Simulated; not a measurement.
# A B vacancy in wurtzite BN, 95 atoms, charge −3

How high is the barrier for this jump? The start is relaxed, a band joins it to the far end, and PBEsol and HSE06 are the levels used.

Program: an electronic-structure code, PAW, plane waves. These are calculated values, not measurements.

### Step 1. The starting cell

95 atoms (47 B, 48 N); a = 7.623 Å, b = 8.802 Å, c = 8.407 Å, α = 90.00°, β = 90.00°, γ = 90.00°. All atoms were shaken off their sites by about 0.02 Å along each axis. Defect site 1: (0.500, 0.417, 0.500).

Plan of the steps: (2) PBEsol relaxation at the single k point (¼, ¼, ¼), on 1 × NVIDIA GB200 with 8 threads of Arm Neoverse-V2; (3) HSE06 single point at the single k point (¼, ¼, ¼), on 1 × NVIDIA GB200 with 8 threads of Arm Neoverse-V2; (4) PBEsol band at the single k point (¼, ¼, ¼), on 1 × NVIDIA GB200 with 8 threads of Arm Neoverse-V2; (5) HSE06 single point at the single k point (¼, ¼, ¼), on 1 × NVIDIA GB200 with 8 threads of Arm Neoverse-V2.

### Step 2. Relaxing the atoms with PBEsol

in.yaml reads:

```yaml
crystal:
  lattice:
    - [7.622990, 0.000000, 0.000000]
    - [0.000000, 8.802271, 0.000000]
    - [0.000000, 0.000000, 8.406582]
  atoms:
    - { symbol: B, position: [0.997197, 0.166607, 0.002192] }
    - { symbol: B, position: [0.000969, 0.165714, 0.500476] }
    - { symbol: B, position: [0.338496, 0.169462, 0.995436] }
    - { symbol: B, position: [0.329817, 0.166364, 0.502504] }
    - { symbol: B, position: [0.167600, 0.417915, 0.000886] }
    - { symbol: B, position: [0.167848, 0.416646, 0.501760] }
    - { symbol: B, position: [0.002726, 0.664691, 0.003040] }
    - { symbol: B, position: [0.006990, 0.666136, 0.501508] }
    - { symbol: B, position: [0.669524, 0.167932, 0.998305] }
    - { symbol: B, position: [0.670251, 0.164661, 0.500381] }
    - { symbol: B, position: [0.498690, 0.420326, 0.004436] }
    - { symbol: B, position: [0.336222, 0.666348, 0.001578] }
    - { symbol: B, position: [0.333523, 0.667490, 0.501299] }
    - { symbol: B, position: [0.167087, 0.917013, 0.999420] }
    - { symbol: B, position: [0.168941, 0.913567, 0.498303] }
    - { symbol: B, position: [0.830814, 0.414072, 0.003779] }
    - { symbol: B, position: [0.834514, 0.419297, 0.498447] }
    - { symbol: B, position: [0.666676, 0.671052, 0.997469] }
    - { symbol: B, position: [0.663274, 0.665254, 0.502261] }
    - { symbol: B, position: [0.497448, 0.917395, 0.000965] }
    - { symbol: B, position: [0.498769, 0.916309, 0.501983] }
    - { symbol: B, position: [0.830002, 0.916606, 0.002308] }
    - { symbol: B, position: [0.830429, 0.914682, 0.499329] }
    - { symbol: B, position: [0.168395, 0.084791, 0.250301] }
    - { symbol: B, position: [0.165309, 0.079805, 0.748295] }
    - { symbol: B, position: [0.999161, 0.332108, 0.250192] }
    - { symbol: B, position: [0.998120, 0.330475, 0.748920] }
    - { symbol: B, position: [0.500156, 0.087326, 0.249231] }
    - { symbol: B, position: [0.500752, 0.080630, 0.746828] }
    - { symbol: B, position: [0.338326, 0.330365, 0.248039] }
    - { symbol: B, position: [0.334874, 0.333699, 0.749093] }
    - { symbol: B, position: [0.164809, 0.582856, 0.249151] }
    - { symbol: B, position: [0.164492, 0.580535, 0.744067] }
    - { symbol: B, position: [0.996632, 0.829028, 0.247182] }
    - { symbol: B, position: [0.000651, 0.835079, 0.750950] }
    - { symbol: B, position: [0.833931, 0.081147, 0.244589] }
    - { symbol: B, position: [0.834261, 0.083577, 0.749971] }
    - { symbol: B, position: [0.662862, 0.335781, 0.247457] }
    - { symbol: B, position: [0.666867, 0.333298, 0.752283] }
    - { symbol: B, position: [0.497837, 0.584244, 0.252600] }
    - { symbol: B, position: [0.500661, 0.585258, 0.749684] }
    - { symbol: B, position: [0.333913, 0.835771, 0.245016] }
    - { symbol: B, position: [0.337968, 0.834064, 0.752551] }
    - { symbol: B, position: [0.834797, 0.586368, 0.250450] }
    - { symbol: B, position: [0.837160, 0.585009, 0.748932] }
    - { symbol: B, position: [0.665552, 0.828237, 0.251136] }
    - { symbol: B, position: [0.665891, 0.833457, 0.748698] }
    - { symbol: N, position: [0.998264, 0.165665, 0.186479] }
    - { symbol: N, position: [0.999119, 0.169688, 0.689592] }
    - { symbol: N, position: [0.334864, 0.171150, 0.185950] }
    - { symbol: N, position: [0.333573, 0.166102, 0.685612] }
    - { symbol: N, position: [0.167330, 0.413565, 0.188304] }
    - { symbol: N, position: [0.166686, 0.415695, 0.691759] }
    - { symbol: N, position: [0.998497, 0.668244, 0.185825] }
    - { symbol: N, position: [0.003846, 0.667503, 0.690482] }
    - { symbol: N, position: [0.666432, 0.166897, 0.187587] }
    - { symbol: N, position: [0.666187, 0.165238, 0.684571] }
    - { symbol: N, position: [0.500950, 0.417586, 0.188506] }
    - { symbol: N, position: [0.492730, 0.413919, 0.689342] }
    - { symbol: N, position: [0.331987, 0.663930, 0.188024] }
    - { symbol: N, position: [0.332101, 0.669284, 0.685340] }
    - { symbol: N, position: [0.165104, 0.918895, 0.189531] }
    - { symbol: N, position: [0.168561, 0.915726, 0.687782] }
    - { symbol: N, position: [0.834490, 0.415429, 0.185885] }
    - { symbol: N, position: [0.831683, 0.414868, 0.686230] }
    - { symbol: N, position: [0.665702, 0.668339, 0.186713] }
    - { symbol: N, position: [0.664686, 0.663505, 0.687025] }
    - { symbol: N, position: [0.498775, 0.920085, 0.183226] }
    - { symbol: N, position: [0.496827, 0.920095, 0.686775] }
    - { symbol: N, position: [0.833907, 0.916778, 0.185971] }
    - { symbol: N, position: [0.837117, 0.915596, 0.686524] }
    - { symbol: N, position: [0.167898, 0.083578, 0.437509] }
    - { symbol: N, position: [0.169171, 0.079576, 0.934247] }
    - { symbol: N, position: [0.001899, 0.335081, 0.440751] }
    - { symbol: N, position: [0.001107, 0.334187, 0.936888] }
    - { symbol: N, position: [0.503592, 0.086434, 0.435912] }
    - { symbol: N, position: [0.498123, 0.081550, 0.935317] }
    - { symbol: N, position: [0.330952, 0.328756, 0.438738] }
    - { symbol: N, position: [0.331840, 0.334726, 0.937299] }
    - { symbol: N, position: [0.170438, 0.580987, 0.434400] }
    - { symbol: N, position: [0.166583, 0.583575, 0.944836] }
    - { symbol: N, position: [0.001096, 0.831915, 0.444443] }
    - { symbol: N, position: [0.998588, 0.835923, 0.937010] }
    - { symbol: N, position: [0.839170, 0.084044, 0.441866] }
    - { symbol: N, position: [0.833054, 0.078238, 0.937493] }
    - { symbol: N, position: [0.663322, 0.334971, 0.437450] }
    - { symbol: N, position: [0.662741, 0.333725, 0.937319] }
    - { symbol: N, position: [0.497735, 0.583988, 0.438060] }
    - { symbol: N, position: [0.499558, 0.581854, 0.937706] }
    - { symbol: N, position: [0.333340, 0.831332, 0.433563] }
    - { symbol: N, position: [0.332593, 0.828958, 0.938615] }
    - { symbol: N, position: [0.827232, 0.584203, 0.438112] }
    - { symbol: N, position: [0.836042, 0.586739, 0.939442] }
    - { symbol: N, position: [0.667184, 0.833692, 0.434283] }
    - { symbol: N, position: [0.668536, 0.834512, 0.937092] }
  symmetry: { detect: false }
kpoints:
  mp_grid: { grid: [1, 1, 1], shift: [0.25, 0.25, 0.25] }
hamiltonian:
  xc: pbesol
total_charge: -3
scf:
  occupations: { method: fermi_dirac, width: 0.01 }
relax:
  f_tol: 0.03
  max_steps: 80
  escape_saddle: false
  adjacent_minimum: "off"
output:
  forces: true
  eigenvalues: true
  populations: true
  charged_corrections: { epsilon: 7 }
```

Launch:

```bash
$ dft run in.yaml --threads 8 --pin off --max-ram 118750MiB --runs-dir r --events-out ev --progress --plain --backend cuda --devices 0, --max-vram 170GiB
```

From the report of the run (the log itself wasn't saved):

```tsv
item	value
plane waves	11009
k points	1
bands	287
electrons	384
SCF iterations of the last step	3
free energy (eV)	-25425.1620
E at zero smearing (eV)	-25425.1620
Fermi energy (eV)	14.912
largest force (eV/Å)	0.016 on atom 88
monopole term (eV)	3.161
```

Wall time 3.5 s (1 × NVIDIA GB200 with 8 threads of Arm Neoverse-V2, shared host); peak host memory 1.8 GiB.

Recorded steps of the relaxation:

```tsv
accepted step	energy change (eV)	largest force component (eV/Å)	SCF cycles
1	0.000	4.115	7
2	-3.596	2.316	5
3	-4.611	0.200	5
4	-4.615	0.016	4
5	-4.615	0.016	3
```

Largest shifts, less the median shift:

```tsv
atom	shift (Å)	dx	dy	dz
N86	0.168	0.136	-0.085	-0.051
N88	0.158	0.018	0.146	-0.059
N59	0.131	0.056	0.026	0.116
N78	0.116	-0.094	-0.030	-0.062
B30	0.094	-0.042	0.026	0.080
B38	0.093	0.031	-0.022	0.085
B10	0.081	-0.030	0.071	-0.025
B17	0.076	-0.054	-0.053	-0.009
```

Distances from the vacant site:

```tsv
atom	before (Å)	after (Å)	own shift (Å)
N86	1.532	1.701	0.170
N78	1.590	1.702	0.117
N59	1.590	1.704	0.130
N88	1.563	1.718	0.156
B6	2.532	2.495	0.061
B4	2.557	2.496	0.074
B10	2.570	2.496	0.078
B17	2.550	2.497	0.078
```

Spacing of the frontier levels at the single k point (¼, ¼, ¼): 4.21 eV (12.809 to 17.015 eV).

### Step 3. HSE06 single point

in.yaml reads:

```yaml
crystal:
  lattice:
    - [7.622990, 0.000000, 0.000000]
    - [0.000000, 8.802271, 0.000000]
    - [0.000000, 0.000000, 8.406582]
  atoms:
    - { symbol: B, position: [0.000043, 0.167100, 0.000393] }
    - { symbol: B, position: [0.000015, 0.167623, 0.498338] }
    - { symbol: B, position: [0.333239, 0.167293, 0.001524] }
    - { symbol: B, position: [0.333692, 0.172425, 0.497416] }
    - { symbol: B, position: [0.167218, 0.415827, 0.001603] }
    - { symbol: B, position: [0.172685, 0.413089, 0.497398] }
    - { symbol: B, position: [0.000067, 0.665527, 0.999704] }
    - { symbol: B, position: [0.000067, 0.663993, 0.498374] }
    - { symbol: B, position: [0.666867, 0.167280, 0.001546] }
    - { symbol: B, position: [0.666408, 0.172419, 0.497375] }
    - { symbol: B, position: [0.500043, 0.416548, 0.004487] }
    - { symbol: B, position: [0.334084, 0.666358, 0.001328] }
    - { symbol: B, position: [0.338903, 0.664033, 0.497352] }
    - { symbol: B, position: [0.166785, 0.916733, 0.999738] }
    - { symbol: B, position: [0.165861, 0.916840, 0.498876] }
    - { symbol: B, position: [0.832915, 0.415830, 0.001599] }
    - { symbol: B, position: [0.827484, 0.412983, 0.497389] }
    - { symbol: B, position: [0.666059, 0.666361, 0.001334] }
    - { symbol: B, position: [0.661348, 0.663970, 0.497403] }
    - { symbol: B, position: [0.500059, 0.917098, 0.000004] }
    - { symbol: B, position: [0.500051, 0.918265, 0.498313] }
    - { symbol: B, position: [0.833319, 0.916746, 0.999741] }
    - { symbol: B, position: [0.834201, 0.916855, 0.498866] }
    - { symbol: B, position: [0.166851, 0.083462, 0.251313] }
    - { symbol: B, position: [0.167691, 0.084471, 0.748996] }
    - { symbol: B, position: [0.999917, 0.334865, 0.252394] }
    - { symbol: B, position: [0.000034, 0.334666, 0.748879] }
    - { symbol: B, position: [0.499942, 0.083530, 0.250841] }
    - { symbol: B, position: [0.500017, 0.084531, 0.748448] }
    - { symbol: B, position: [0.332896, 0.332985, 0.257540] }
    - { symbol: B, position: [0.339105, 0.336358, 0.748599] }
    - { symbol: B, position: [0.167349, 0.582713, 0.250721] }
    - { symbol: B, position: [0.168084, 0.582196, 0.748177] }
    - { symbol: B, position: [0.000001, 0.832480, 0.249887] }
    - { symbol: B, position: [0.000000, 0.832711, 0.748868] }
    - { symbol: B, position: [0.833114, 0.083457, 0.251329] }
    - { symbol: B, position: [0.832312, 0.084446, 0.748995] }
    - { symbol: B, position: [0.666984, 0.332975, 0.257554] }
    - { symbol: B, position: [0.660964, 0.336321, 0.748628] }
    - { symbol: B, position: [0.500001, 0.583989, 0.257181] }
    - { symbol: B, position: [0.500037, 0.577258, 0.748282] }
    - { symbol: B, position: [0.332853, 0.832756, 0.251018] }
    - { symbol: B, position: [0.333730, 0.831803, 0.748671] }
    - { symbol: B, position: [0.832696, 0.582757, 0.250723] }
    - { symbol: B, position: [0.832016, 0.582214, 0.748193] }
    - { symbol: B, position: [0.667137, 0.832770, 0.251038] }
    - { symbol: B, position: [0.666303, 0.831820, 0.748689] }
    - { symbol: N, position: [0.000004, 0.166958, 0.187311] }
    - { symbol: N, position: [0.000062, 0.166867, 0.687116] }
    - { symbol: N, position: [0.333395, 0.164751, 0.186845] }
    - { symbol: N, position: [0.333605, 0.166926, 0.687303] }
    - { symbol: N, position: [0.165689, 0.417428, 0.186891] }
    - { symbol: N, position: [0.167494, 0.416568, 0.687477] }
    - { symbol: N, position: [0.000071, 0.666765, 0.186675] }
    - { symbol: N, position: [0.000088, 0.666295, 0.686595] }
    - { symbol: N, position: [0.666623, 0.164728, 0.186851] }
    - { symbol: N, position: [0.666525, 0.166871, 0.687283] }
    - { symbol: N, position: [0.500034, 0.416700, 0.189538] }
    - { symbol: N, position: [0.500084, 0.416599, 0.703044] }
    - { symbol: N, position: [0.331741, 0.667407, 0.186691] }
    - { symbol: N, position: [0.333711, 0.666280, 0.687084] }
    - { symbol: N, position: [0.166101, 0.916560, 0.186600] }
    - { symbol: N, position: [0.166459, 0.916503, 0.687168] }
    - { symbol: N, position: [0.834339, 0.417455, 0.186893] }
    - { symbol: N, position: [0.832669, 0.416537, 0.687515] }
    - { symbol: N, position: [0.668382, 0.667423, 0.186704] }
    - { symbol: N, position: [0.666459, 0.666304, 0.687095] }
    - { symbol: N, position: [0.500043, 0.915902, 0.187010] }
    - { symbol: N, position: [0.500053, 0.916507, 0.686701] }
    - { symbol: N, position: [0.833995, 0.916560, 0.186605] }
    - { symbol: N, position: [0.833646, 0.916510, 0.687178] }
    - { symbol: N, position: [0.164157, 0.080395, 0.437356] }
    - { symbol: N, position: [0.166304, 0.083071, 0.937192] }
    - { symbol: N, position: [0.999877, 0.334343, 0.438251] }
    - { symbol: N, position: [0.000005, 0.333053, 0.937445] }
    - { symbol: N, position: [0.499928, 0.083844, 0.436461] }
    - { symbol: N, position: [0.499973, 0.083390, 0.937022] }
    - { symbol: N, position: [0.318688, 0.325073, 0.431367] }
    - { symbol: N, position: [0.331725, 0.332299, 0.941353] }
    - { symbol: N, position: [0.167353, 0.582948, 0.436311] }
    - { symbol: N, position: [0.166848, 0.583101, 0.936840] }
    - { symbol: N, position: [0.000005, 0.831281, 0.436749] }
    - { symbol: N, position: [0.999983, 0.832890, 0.936724] }
    - { symbol: N, position: [0.835772, 0.080385, 0.437371] }
    - { symbol: N, position: [0.833669, 0.083059, 0.937192] }
    - { symbol: N, position: [0.681205, 0.325046, 0.431377] }
    - { symbol: N, position: [0.668259, 0.332255, 0.941372] }
    - { symbol: N, position: [0.500075, 0.600258, 0.431022] }
    - { symbol: N, position: [0.500004, 0.585098, 0.941155] }
    - { symbol: N, position: [0.330900, 0.836630, 0.437129] }
    - { symbol: N, position: [0.333245, 0.833668, 0.936936] }
    - { symbol: N, position: [0.832745, 0.583034, 0.436310] }
    - { symbol: N, position: [0.833157, 0.583108, 0.936834] }
    - { symbol: N, position: [0.669078, 0.836731, 0.437112] }
    - { symbol: N, position: [0.666723, 0.833683, 0.936949] }
  symmetry: { detect: false }
kpoints:
  mp_grid: { grid: [1, 1, 1], shift: [0.25, 0.25, 0.25] }
hamiltonian:
  xc: hse06
total_charge: -3
scf:
  occupations: { method: fermi_dirac, width: 0.01 }
output:
  forces: true
  eigenvalues: true
  populations: true
  charged_corrections: { epsilon: 7 }
  eigenstates: { kpoints: [[0.25, 0.25, 0.25]], e_range: [-6.0, 6.0], localisation: true }
```

Launch:

```bash
$ dft run in.yaml --threads 8 --pin off --max-ram 118750MiB --runs-dir r --events-out ev --progress --plain --backend cuda --devices 0, --max-vram 170GiB
```

From the report of the run (the log itself wasn't saved):

```tsv
item	value
plane waves	11009
k points	1
bands	287
electrons	384
SCF iterations	15
outer exchange loops	2
free energy (eV)	-25835.3398
E at zero smearing (eV)	-25835.3398
Fermi energy (eV)	14.875
largest force (eV/Å)	0.195 on atom 59
monopole term (eV)	3.161
```

It took 9.9 s on 1 × NVIDIA GB200 with 8 threads of Arm Neoverse-V2, shared host; peak host memory 2.7 GiB.

Spacing of the frontier levels at the single k point (¼, ¼, ¼): 5.84 eV (11.956 to 17.795 eV).

Frontier states and how far they spread:

```tsv
level (eV)	spin	filling	atoms sharing it	main element	its share	largest atom
-0.49	both	2.00	7.4	N	0.86	N59 (0.25)
-0.36	both	2.00	5.2	N	0.86	N88 (0.39)
0.00	both	2.00	6.3	N	0.87	N86 (0.29)
5.84	both	0.00	86.9	B	0.56	–
5.86	both	0.00	87.6	B	0.55	–
6.37	both	0.00	71.8	B	0.58	–
```

The largest force by HSE06 is 0.20 eV/Å, on N59: the geometry is not this level's minimum.

### Step 4. The band

in.yaml reads:

```yaml
crystal:
  lattice:
    - [7.622990, 0.000000, 0.000000]
    - [0.000000, 8.802271, 0.000000]
    - [0.000000, 0.000000, 8.406582]
  atoms:
    - { symbol: B, position: [0.000043, 0.167100, 0.000393] }
    - { symbol: B, position: [0.000015, 0.167623, 0.498338] }
    - { symbol: B, position: [0.333239, 0.167293, 0.001524] }
    - { symbol: B, position: [0.333692, 0.172425, 0.497416] }
    # ... 1 atom line left out here ...
    - { symbol: B, position: [0.172685, 0.413089, 0.497398] }
    # ... 6 atom lines left out here ...
    - { symbol: B, position: [0.338903, 0.664033, 0.497352] }
    # ... 3 atom lines left out here ...
    - { symbol: B, position: [0.827484, 0.412983, 0.497389] }
    # ... 1 atom line left out here ...
    - { symbol: B, position: [0.661348, 0.663970, 0.497403] }
    # ... 11 atom lines left out here ...
    - { symbol: B, position: [0.339105, 0.336358, 0.748599] }
    # ... 27 atom lines left out here ...
    - { symbol: N, position: [0.500084, 0.416599, 0.703044] }
    # ... 18 atom lines left out here ...
    - { symbol: N, position: [0.318688, 0.325073, 0.431367] }
    # ... 7 atom lines left out here ...
    - { symbol: N, position: [0.681205, 0.325046, 0.431377] }
    # ... 1 atom line left out here ...
    - { symbol: N, position: [0.500075, 0.600258, 0.431022] }
    # ... 7 atom lines left out here ...
  symmetry: { detect: false }
kpoints:
  mp_grid: { grid: [1, 1, 1], shift: [0.25, 0.25, 0.25] }
hamiltonian:
  xc: pbesol
total_charge: -3
scf:
  occupations: { method: fermi_dirac, width: 0.01 }
neb:
  images: 5
  f_tol: 0.06
  max_iterations: 90
  relax_end_points: true
  final_atoms:
    - { symbol: B, position: [0.000043, 0.167100, 0.000393] }
    - { symbol: B, position: [0.000015, 0.167623, 0.498338] }
    - { symbol: B, position: [0.333239, 0.167293, 0.001524] }
    - { symbol: B, position: [0.333692, 0.172425, 0.497416] }
    # ... 1 atom line left out here ...
    - { symbol: B, position: [0.172685, 0.413089, 0.497398] }
    # ... 6 atom lines left out here ...
    - { symbol: B, position: [0.338903, 0.664033, 0.497352] }
    # ... 3 atom lines left out here ...
    - { symbol: B, position: [0.500000, 0.416670, 0.500380] }
    # ... 1 atom line left out here ...
    - { symbol: B, position: [0.661348, 0.663970, 0.497403] }
    # ... 11 atom lines left out here ...
    - { symbol: B, position: [0.339105, 0.336358, 0.748599] }
    # ... 27 atom lines left out here ...
    - { symbol: N, position: [0.500084, 0.416599, 0.703044] }
    # ... 18 atom lines left out here ...
    - { symbol: N, position: [0.318688, 0.325073, 0.431367] }
    # ... 7 atom lines left out here ...
    - { symbol: N, position: [0.681205, 0.325046, 0.431377] }
    # ... 1 atom line left out here ...
    - { symbol: N, position: [0.500075, 0.600258, 0.431022] }
    # ... 7 atom lines left out here ...
```

Launch:

```bash
$ dft run in.yaml --threads 8 --pin off --max-ram 118750MiB --runs-dir r --events-out ev --progress --plain --backend cuda --devices 0, --max-vram 170GiB
```

The log of this run was not kept. Its report gave:

```tsv
item	value
plane waves	11009
k points	1
bands	287
electrons	384
SCF iterations of the last step	5
free energy (eV)	-25421.5150
E at zero smearing (eV)	-25421.5150
Fermi energy (eV)	14.810
largest force (eV/Å)	0.038 on atom 86
```

Wall time 24 s (1 × NVIDIA GB200 with 8 threads of Arm Neoverse-V2, shared host); peak host memory 2.2 GiB.

Images of the final band:

```tsv
image	path (Å)	energy (eV)	B17: x	y	z (Å)
0	0.00	0.000	6.308	3.635	4.181
1	0.46	1.110	5.934	3.767	4.270
2	0.92	2.705	5.516	3.889	4.343
3	1.38	3.647	5.083	3.934	4.359
4	1.84	2.706	4.650	3.889	4.344
5	2.30	1.107	4.231	3.768	4.271
6	2.76	0.000	3.858	3.637	4.182
```

At the highest image the nearest atoms to B17 are N86 at 1.38 Å, N92 at 1.87 Å, N88 at 1.87 Å, N65 at 1.92 Å, N59 at 1.92 Å.

The barrier read from these images is 3.65 eV, at the single k point (¼, ¼, ¼) in a cell of 95 atoms; the order of the top was left open.

[end of part 1 of 2]
